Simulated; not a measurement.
# LuTe3: a trial structure relaxed

The task: take a trial cell of LuTe3 to zero force and stress.

Program: an electronic-structure code. Level of theory: DFT PBE, scalar-relativistic, plane waves, PAW. These are calculated values, not measurements.

## Step 1: The structure to begin with

Symmetry: P6/mmm, No. 191, hexagonal system. The conventional cell has a = 4.995 Å, b = 4.995 Å, c = 6.487 Å, α = 90.00°, β = 90.00°, γ = 120.00°. Lu (site symmetry 6/mmm) has 12 Te at 4.09 Å as nearest neighbours. Te (site symmetry mmm) has 4 Te at 2.50 Å as nearest neighbours.

Structure file:

```
CELL_PARAMETERS angstrom
4.99537 0.00000 0.00000
-2.49768 4.32611 0.00000
0.00000 0.00000 6.48740
ATOMIC_POSITIONS crystal
Lu 0.00000 0.00000 0.50000
Te 0.50000 0.00000 0.00000
Te 0.00000 0.50000 0.00000
Te 0.50000 0.50000 0.00000
```

Recipe of the guess: random cell by space group and Wyckoff sites (P6/mmm, No. 191). Lengths come from tabulated atomic sizes and are only a guess.

## Step 2: A first look at the guess

input.yaml reads:

```yaml
crystal:
  lattice:
    - [4.99536592, 0.0, 0.0]
    - [-2.49768296, 4.32611379, 0.0]
    - [0.0, 0.0, 6.48740266]
  atoms:
    - { symbol: Lu, position: [0.0, 0.0, 0.5] }
    - { symbol: Te, position: [0.5, 0.0, 0.0] }
    - { symbol: Te, position: [0.0, 0.5, 0.0] }
    - { symbol: Te, position: [0.5, 0.5, 0.0] }
basis:
  ecutwfc: 420
kpoints:
  mp_grid: { grid: [6, 6, 4] }
hamiltonian:
  xc: pbe
scf:
  occupations: { method: gaussian, width: 0.1 }
  lower_state_search: "off"
output:
  forces: true
  stress: true
  eigenvalues: true
```

Started as:

```sh
$ dft run input.yaml --threads 1 --pin off --max-ram 2560MiB --backend cpu --events-out ev --progress --plain --runs-dir out
```

Output, cut to the lines that bear on the results:

```text
Warning: RAYON_NUM_THREADS=1 ignored (pool sized by the plan → 1); use --threads N
[...]
Pseudopotentials: kind: paw
Pseudopotential: Lu, paw, valence charge 25, recommended cutoff 420 eV (normal), Lu.paw
Pseudopotential: Te, paw, valence charge 16, recommended cutoff 420 eV (normal), Te.paw
Functional definition: PBE
[...]
Crystal: 4 atoms, lattice volume = 140.196 Å³
Basis set: ecut = 420 eV, 2739 PW (Γ), exchange–correlation on 72×72×90 points (8 copies of the dense FFT grid, shifted against one another)
Bands: 44, of which v1, the nominal top of the filled ones, is band 37 counted from 1 (36 counted from 0)
Symmetry: 24 space group operations
Space group: P6/mmm (ITA 191), of the structure as read, at distance tolerance 5.2e-5 Å
[...]
SCF converged after 9 iterations
Free energy (F): -35662.898085 eV
[...]
E sigma→0 (E₀):  -35662.891510 eV
Entropy (-TS):   -0.013149 eV (-3.287 meV/atom)
Fermi energy:    10.103975 eV
[...]
--- Forces (eV/Å), atoms counted from 1 ---
  atom   1  Lu     0.00000000     0.00000000     0.00000000
  atom   2  Te     0.00000000    -0.00000000     0.00000000
  atom   3  Te     0.00000000     0.00000000     0.00000000
  atom   4  Te    -0.00000000     0.00000000     0.00000000
[...]
--- Stress (GPa, compression-positive) ---
       50.594664      -0.000000       0.000000
       -0.000000      50.594664       0.000000
        0.000000       0.000000      -5.996385
  P = ⅓ Tr σ = 31.7310 GPa (317.310 kbar)
--- Band table (eV; the first three rows and the last of 21) ---
[...]
```

Wall time 4.8 s (1 thread of Intel Xeon 6975P-C (Granite Rapids), shared host); peak memory 0.5 GiB.

The probe gives pressure 31.7 GPa, largest force 0.00 eV/Å, gap on this mesh none (metal). A cheap, loose relaxation comes first.

(Continued in part 2 of 4.)
